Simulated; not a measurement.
# LiAg: the cost of one run

Computed with an electronic-structure code (DFT PBE, scalar-relativistic, plane waves, PAW, unless a step's input says otherwise).

## (1) The system as given

The structure is orthorhombic, space group Pmmm (No. 47). Conventional cell: a = 3.168 Å, b = 4.480 Å, c = 14.000 Å, α = 90.00°, β = 90.00°, γ = 90.00°. Li (site symmetry mmm) is surrounded by 4 Ag at 2.74 Å. Ag (site symmetry mmm) is surrounded by 4 Li at 2.74 Å.

Coordinates:

```
CELL_PARAMETERS angstrom
3.16800 0.00000 0.00000
0.00000 4.48023 0.00000
0.00000 0.00000 14.00000
ATOMIC_POSITIONS crystal
Li 0.50000 0.00000 0.50000
Ag 0.00000 0.50000 0.50000
```

A structure generator made this guess: thin slice cut from a crystal along (101). 

It is a sheet, periodic along a and b, with vacuum along c; volumes and pressures of the box carry no meaning, and space groups named for it are those of the box.

## (2) Probe: one point on a coarse mesh

The input, input.yaml:

```yaml
crystal:
  lattice:
    - [3.168, 0.0, 0.0]
    - [0.0, 4.480229, 0.0]
    - [0.0, 0.0, 14.0]
  atoms:
    - { symbol: Li, position: [0.5, 0.0, 0.5] }
    - { symbol: Ag, position: [0.0, 0.5, 0.5] }
  periodic: [true, true, false]
basis:
  ecutwfc: 420
kpoints:
  mp_grid: { grid: [6, 4, 1] }
hamiltonian:
  xc: pbe
scf:
  occupations: { method: gaussian, width: 0.1 }
  lower_state_search: "off"
output:
  forces: true
  stress: true
  eigenvalues: true
```

Run with:

```bash
> dft run input.yaml --threads 1 --pin off --max-ram 2048MiB --backend cpu --events-out ev --progress --plain --runs-dir out
```

What time and memory should one allow on 1 thread of Arm Neoverse V2, shared host?

About 4 s, with a peak of 0.45 GiB.
